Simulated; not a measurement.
# N: response to strain

Aim: deform N (z strained by +2 % at fixed volume) and compute stress, forces and field gradients with LAPW, PAW and all-electron datasets made for the crystal.

Computed with an electronic-structure code (DFT PBE, scalar-relativistic, unless a step's input says otherwise).

3 further runs of the same task are left out: 2 that didn't finish, 1 set aside as unsound or not needed.

## 1. The structure to begin with

It takes space group P6_3/mmc (No. 194, hexagonal). Conventional cell: a = 1.916 Å, b = 1.916 Å, c = 7.648 Å, α = 90.00°, β = 90.00°, γ = 120.00°. N (site symmetry -6m2) has 6 N at 1.92 Å as nearest neighbours.

As a file:

```cif
data_structure
_symmetry_space_group_name_H-M 'P 1'
_symmetry_Int_Tables_number 1
_cell_length_a 1.9159
_cell_length_b 1.9159
_cell_length_c 7.6476
_cell_angle_alpha 90.000
_cell_angle_beta 90.000
_cell_angle_gamma 120.000
_cell_volume 24.31
loop_
_atom_site_label
_atom_site_type_symbol
_atom_site_fract_x
_atom_site_fract_y
_atom_site_fract_z
_atom_site_occupancy
N1 N 0.33333 0.66667 0.25000 1
N2 N 0.66667 0.33333 0.75000 1
```

Atoms are numbered in the order of the input: N1, N2.

## 2. The deformed structure

Space group P6_3/mmc before, P6_3/mmc after.

## 3. LAPW, all electrons

input.yaml reads:

```yaml
crystal:
  lattice:
    - [1.8970189343, 0.0, 0.0]
    - [-0.9485094672, 1.6428665886, 0.0]
    - [0.0, 0.0, 7.8005319196]
  atoms:
    - { symbol: "N", position: [0.3333333333, 0.6666666667, 0.25] }
    - { symbol: "N", position: [0.6666666667, 0.3333333333, 0.75] }
kpoints:
  mp_grid: { grid: [19, 19, 10] }
scf:
  occupations: { method: fermi_dirac, width: 0.05 }
hamiltonian:
  xc: pbe
  pseudopotentials: { kind: all_electron, lapw: { basis_error: 0.001 } }
output:
  forces: true
  stress: true
  eigenvalues: true
```

Run with:

```console
> dft run input.yaml --threads 1 --pin off --max-ram 2048MiB --backend cpu --events-out ev --progress --plain --runs-dir out
```

Log, shortened:

```text
LAPW: plane waves up to 9.543 Å⁻¹, error target 1.0e-3 eV per atom; small_component_spin mean_spin; N in spheres of 0.949 Å, 7 of its electrons in bands, Dirac shells []
[...]
Pseudopotentials: kind: all_electron
Pseudopotential: N, LAPW, valence charge 7, Koelling and Harmon's equation, gaussian nucleus
Functional definition: PBE
[...]
Crystal: 2 atoms, lattice volume = 24.311 Å³
Basis set: ecut = 346.97360910591345 eV, 341 PW (Γ), exchange–correlation at level 2
Bands: 11, of which v1, the nominal top of the filled ones, is band 7 counted from 1 (6 counted from 0)
Symmetry: 24 space group operations
Space group: P63/mmc (ITA 194), of the structure as read, at distance tolerance 2.9e-5 Å
k-points: 240 of 3610
[...]
SCF iter   1: F=—  HF=-2971.949226 eV  |F-HF|=—  |Δ(HF+E_count)|=         —  Δρ=1.54e-2  dr2=2.80e-2  ethr=2.07e-4  ⟨swp⟩=3.2  Hψ=19689  notcnv=0
[...]
the basis was enlarged: its passes take 3.8 MiB over the memory plan, 1 of 1 planned eigensolver slots
[...]
SCF iter   6: F=-2971.927249 eV  HF=-2971.927249 eV  |F-HF|=6.95e-9  |Δ(HF+E_count)|=   9.30e-8  Δρ=5.72e-6  dr2=3.54e-9  ethr=3.66e-9  ⟨swp⟩=2.7  Hψ=8419  notcnv=0
[...]
SCF converged after 6 iterations
Free energy (F): -2971.927249 eV
[...]
E sigma→0 (E₀):  -2971.920987 eV
Entropy (-TS):   -0.012525 eV (-6.262 meV/atom)
Fermi energy:    2.667386 eV
[...]
--- Forces (eV/Å), atoms counted from 1 ---
  atom   1  N      0.00000000     0.00000000     0.00000000
  atom   2  N      0.00000000    -0.00000000     0.00000000
[...]
--- Stress (GPa, compression-positive) ---
        5.137867       0.000000       0.000000
        0.000000       5.137867       0.000000
        0.000000       0.000000      -0.002280
  P = ⅓ Tr σ = 3.4245 GPa (34.245 kbar)
--- Band table (eV; the first three rows and the last of 240) ---
  k-point 0: bands = ["-376.3770", "-376.3770", "-17.4697", "-17.4225", "-3.4083", "-2.7364", "8.2995", "10.1621", "10.1621", "10.1626", "10.1626"]
[...]
```

It took 16 s on 1 thread, shared host.

Read from it: pressure 3.42 GPa; no gap.

## 4. PAW on the default files

input.yaml: that of step 3 with these lines changed.

```diff
@@ -14,3 +14,3 @@
   xc: pbe
-  pseudopotentials: { kind: all_electron, lapw: { basis_error: 0.001 } }
+  pseudopotentials: { kind: paw }
 output:
@@ -19 +19,6 @@
   eigenvalues: true
+  efg: { contact_densities: true }
+  write_density: true
+  write_potential: true
+  elf: true
+  volumetric_format: npy
```

Run with:

```console
> dft run input.yaml --threads 1 --pin off --max-ram 2048MiB --backend cpu --events-out ev --progress --plain --runs-dir out
```

Log:

```text
Engine: dft
Pseudopotentials: kind: paw
Pseudopotential: N, paw, valence charge 5, recommended cutoff 420 eV (normal)
[... 1 set-up line as earlier in the session ...]
  parameter kappa = 0.804
  parameter beta = 0.06672455060314922
  exchange = pbe_x(kappa = kappa, mu = beta*pi^2/3)
  correlation = pbe_c(beta = beta)
Crystal: 2 atoms, lattice volume = 24.311 Å³
Basis set: ecut = 420 eV, 489 PW (Γ), exchange–correlation on 30×30×108 points (8 copies of the dense FFT grid, shifted against one another)
Bands: 9, of which v1, the nominal top of the filled ones, is band 5 counted from 1 (4 counted from 0)
[... 2 set-up lines as earlier in the session ...]
k-points: 240 of 3610
Non-local potential: N, projectors of the file, l = 0: 2, l = 1: 2, l = 2: 1
PAW form: soft (Blöchl's): semilocal exchange-correlation on the pseudo side does not see the compensation charge
PAW one-centre angular grid: N, 110 points (default); XC on 64 Gauss nodes
Initial density: superposition of atomic densities (neutral atoms: chi_scale 0, normalization atom), corrected by the library's trained network
Initial wavefunctions: pseudopotential atomic-orbital guess
Functional: x = pbe(κ = 0.804, μ = 0.2195149727645171), c = pbe(β = 0.06672455060314922)
SCF iter   1: F=—  HF=-759.665296 eV  |F-HF|=—  |Δ(HF+E_count)|=         —  Δρ=4.24e-3  dr2=6.31e-3  ethr=1.77e-3  ⟨swp⟩=5.0  Hψ=13492  notcnv=0
preconditioner: auto → LDOS  [metal: Δε(μ)=0.005 eV  Ē_g=13.177 eV  σ=0.050 eV  W_gap=0.03  n_scr=4 (ndim 8)  ℏωp=23.8 eV  f_vac=0.229  D(μ)=1.41/eV (n_scr^D=8)  β→1.0]
SCF iter   2: F=—  HF=-759.660439 eV  |F-HF|=—  |Δ(HF+E_count)|=   4.86e-3  Δρ=2.25e-3  dr2=4.07e-4  ethr=6.31e-5  ⟨swp⟩=2.9  Hψ=5772  notcnv=0  defer=47
SCF iter   3: F=—  HF=-759.660515 eV  |F-HF|=—  |Δ(HF+E_count)|=   7.61e-5  Δρ=2.98e-4  dr2=2.89e-5  ethr=4.07e-6  ⟨swp⟩=2.7  Hψ=3551  notcnv=0  defer=65
SCF iter   4: F=—  HF=-759.660490 eV  |F-HF|=—  |Δ(HF+E_count)|=   2.55e-5  Δρ=9.24e-5  dr2=3.88e-6  ethr=2.89e-7  ⟨swp⟩=2.3  Hψ=3045  notcnv=0  defer=65
SCF iter   5: F=—  HF=-759.660489 eV  |F-HF|=—  |Δ(HF+E_count)|=   6.30e-7  Δρ=1.54e-5  dr2=1.39e-7  ethr=3.88e-8  ⟨swp⟩=2.6  Hψ=3300  notcnv=0  defer=65
SCF iter   6: F=-759.660489 eV  HF=-759.660489 eV  |F-HF|=3.94e-10  |Δ(HF+E_count)|=   9.26e-9  Δρ=2.32e-6  dr2=1.72e-9  ethr=1.00e-9  ⟨swp⟩=8.6  Hψ=13345  notcnv=0
SCF 1 converged in 6 iterations: F = -759.660489 eV  dr2 = 1.72e-9
SCF converged after 6 iterations
Free energy (F): -759.660489 eV
Harris-Foulkes:  -759.660489 eV  (|F-HF|=3.94e-10)
Internal energy: -759.648074 eV  (E = F + TS)
E sigma→0 (E₀):  -759.654281 eV
Entropy (-TS):   -0.012415 eV (-6.208 meV/atom)
Fermi energy:    2.556322 eV
--- Per-component energies (eV) ---
  E_band       = -52.032601
  E_kinetic    = 240.565069
  E_local      = -596.159256  (includes V_loc(G=0)·N_el)
  E_nonlocal   = 95.581772
  E_hartree    = 193.923520
  E_xc         = -115.652954
  E_vxc        = -146.640586  (∫ρ·V_xc dr)
  E_paw        = -250.119673  (= ΣΔE_a)
  E_vpaw       = -33.227864  (= ΣTr[D̂ρ^β])
  E_aug_tail   = 0.000129  (compensation charges beyond the density's cutoff)
  E_ewald      = -327.786681
  E_smearing   = -0.012415  (= −TS)
  E_closure    = 0.000000  (closes the sum)
  Σ components = -759.660489   (vs F -759.660489, Δ=0.00e0)
--- Forces (eV/Å), atoms counted from 1 ---
  atom   1  N     -0.00000000     0.00000000     0.00000000
  atom   2  N      0.00000000    -0.00000000     0.00000000
  max |Σ_I F_I| component: 9.04e-21 eV/Å
--- Stress (GPa, compression-positive) ---
        5.226434       0.000000       0.000000
        0.000000       5.226434       0.000000
        0.000000       0.000000      -0.002818
  P = ⅓ Tr σ = 3.4834 GPa (34.834 kbar)
--- PAW observables at the nuclei: V_zz in 10²¹ V/m², potentials from the cell's mean, atoms counted from 1 ---
  atom   1  N  V_zz =    -8.519468   η = 0.0000   by run symmetry: allowed
            electrostatic potential = -506.610793 V   contact ρ = 1429.796899 e/Å³
  atom   2  N  V_zz =    -8.519468   η = 0.0000   by run symmetry: allowed
            electrostatic potential = -506.610793 V   contact ρ = 1429.796899 e/Å³
--- Band table (eV; the first three rows and the last of 240) ---
  k-point 0: bands = ["-17.5819", "-17.5346", "-3.5211", "-2.8496", "8.1935", "10.0515", "10.0515", "10.0519", "10.0519"]
  k-point 1: bands = ["-17.5808", "-17.5358", "-3.5061", "-2.8682", "8.2572", "10.0508", "10.0508", "10.0517", "10.0517"]
  k-point 2: bands = ["-17.5774", "-17.5391", "-3.4620", "-2.9199", "8.4449", "10.0512", "10.0512", "10.0519", "10.0519"]
  k-point 239: bands = ["-6.2357", "-6.2357", "-2.8122", "-2.8122", "-1.5996", "-1.5996", "3.9478", "3.9478", "21.3992"]
```

Run time: 3.5 s. Hardware: 1 thread, shared host.

In short: pressure 3.48 GPa; no gap; Vzz N1 -8.52 (η = 0.00) (10²¹ V/m²).

Density in a lattice plane of the grid's cell (edges 1.90 and 7.80 Å, at 0.333 of the third edge), which holds N.

Ten even steps from ' ' (0.01 e/Å³) to '@' (3.51 e/Å³):
```
            
            
      ......
::..::++%%++
--..--%%@@%%
::..::++%%++
      ......
            
            
            
            
            
            
::--::..  ..
--==--......
::--::..  ..
            
            
            
            
```
Columns run along the first of these edges and rows up along the second, over one cell in 6 and 20 even steps from the bottom left corner. Atoms in the plane (fractional): N at (0.67, 0.75).

ELF in the same plane.

Values, 12 rows by 6 columns:
```
0.12 0.06 0.13 0.34 0.45 0.34
0.55 0.23 0.54 0.86 0.90 0.85
0.70 0.38 0.66 0.53 0.21 0.52
0.55 0.23 0.54 0.86 0.90 0.85
0.12 0.06 0.13 0.34 0.45 0.34
0.00 0.00 0.00 0.00 0.00 0.00
0.12 0.17 0.13 0.06 0.04 0.06
0.55 0.68 0.54 0.26 0.14 0.25
0.70 0.71 0.66 0.41 0.23 0.40
0.55 0.68 0.54 0.26 0.14 0.25
0.12 0.17 0.13 0.06 0.04 0.06
0.00 0.00 0.00 0.00 0.00 0.00
```
Columns run along the first of these edges and rows up along the second, over one cell in 6 and 12 even steps from the bottom left corner. Atoms in the plane (fractional): N at (0.67, 0.75).

Both are smooth fields of the valence electrons: close to the nuclei they are not physical.

The highest ELF values outside the cores: 0.91 beside N, off the lines to its neighbours, 0.6 Å from N.

## 5. Datasets made for this crystal

input.yaml: that of step 4 with these lines changed.

```diff
@@ -14,3 +14,3 @@
   xc: pbe
-  pseudopotentials: { kind: paw }
+  pseudopotentials: { kind: all_electron, datasets: crystal }
 output:
@@ -20,5 +20 @@
   efg: { contact_densities: true }
-  write_density: true
-  write_potential: true
-  elf: true
-  volumetric_format: npy
```

Run with:

```console
> dft run input.yaml --threads 1 --pin off --max-ram 2048MiB --backend cpu --events-out ev --progress --plain --runs-dir out
```

Log, shortened:

```text
[...]
[... 1 set-up line as earlier in the session ...]
Pseudopotential: N, paw, valence charge 5, recommended cutoff 400 eV (normal), Koelling and Harmon's equation, gaussian nucleus
[... 1 set-up line as earlier in the session ...]
[...]
Crystal: 2 atoms, lattice volume = 24.311 Å³
Basis set: ecut = 400 eV, 439 PW (Γ), exchange–correlation on 30×30×108 points (8 copies of the dense FFT grid, shifted against one another)
Bands: 9, of which v1, the nominal top of the filled ones, is band 5 counted from 1 (4 counted from 0)
[... 2 set-up lines as earlier in the session ...]
k-points: 240 of 3610
[...]
SCF iter   1: F=—  HF=-2971.946449 eV  |F-HF|=—  |Δ(HF+E_count)|=         —  Δρ=3.56e-2  dr2=8.46e-2  ethr=8.94e-4  ⟨swp⟩=4.2  Hψ=13615  notcnv=0
[...]
--- Stress (GPa, compression-positive) ---
        5.142873       0.000000       0.000000
        0.000000       5.142873       0.000000
        0.000000       0.000000       0.004890
  P = ⅓ Tr σ = 3.4302 GPa (34.302 kbar)
--- PAW observables at the nuclei: V_zz in 10²¹ V/m², potentials from the cell's mean, atoms counted from 1 ---
  atom   1  N  V_zz =    -8.471564   η = 0.0000   by run symmetry: allowed
            electrostatic potential = -506.621281 V   contact ρ = 1430.075513 e/Å³
  atom   2  N  V_zz =    -8.471564   η = 0.0000   by run symmetry: allowed
            electrostatic potential = -506.621281 V   contact ρ = 1430.075513 e/Å³
--- Band table (eV; the first three rows and the last of 240) ---
  k-point 0: bands = ["-17.4696", "-17.4224", "-3.4083", "-2.7364", "8.2999", "10.1623", "10.1623", "10.1627", "10.1627"]
[...]
  guard bands above this table: 0 of the run's 9 bands, where the rule asks 2: the bands that hold charge and the lowest empty level above them stay in the table. A level can be missing at the table's top as with no guard band: raise scf.n_extra_bands
```

Run time: 12 s. Hardware: 1 thread, shared host.

This run gives: pressure 3.43 GPa; Vzz N1 -8.47 (η = 0.00) (10²¹ V/m²).

## 6. Stress and forces compared

Stress (GPa, compression positive):

| method | xx | yy | zz | yz | xz | xy |
| --- | --- | --- | --- | --- | --- | --- |
| LAPW | 5.14 | 5.14 | 0.00 | 0.00 | 0.00 | 0.00 |
| PAW | 5.23 | 5.23 | 0.00 | 0.00 | 0.00 | 0.00 |
| crystal datasets | 5.14 | 5.14 | 0.00 | 0.00 | 0.00 | 0.00 |

```
          method  pressure (GPa)  Vzz N1 (10²¹ V/m²)  SCF cycles, all passes   time
            LAPW            3.42                   –                       6   16 s
             PAW            3.48               -8.52                       6  3.5 s
crystal datasets            3.43               -8.47                       6   12 s
```

## 7. Outcome

```
                                 quantity                                           value
                                 pressure  LAPW 3.42, PAW 3.48, crystal datasets 3.43 GPa
largest shear or deviatoric stress (LAPW)                                        3.43 GPa
```

What this shows: The largest part of the stress beyond the pressure is 3.43 GPa in size, in the zz component; the atoms are carried along and not relaxed. No run of the undeformed cell stands beside it, so the pressure holds what the given cell had before the change. PAW: stress within 0.09 GPa of LAPW. Crystal datasets: stress within 0.01 GPa of LAPW.
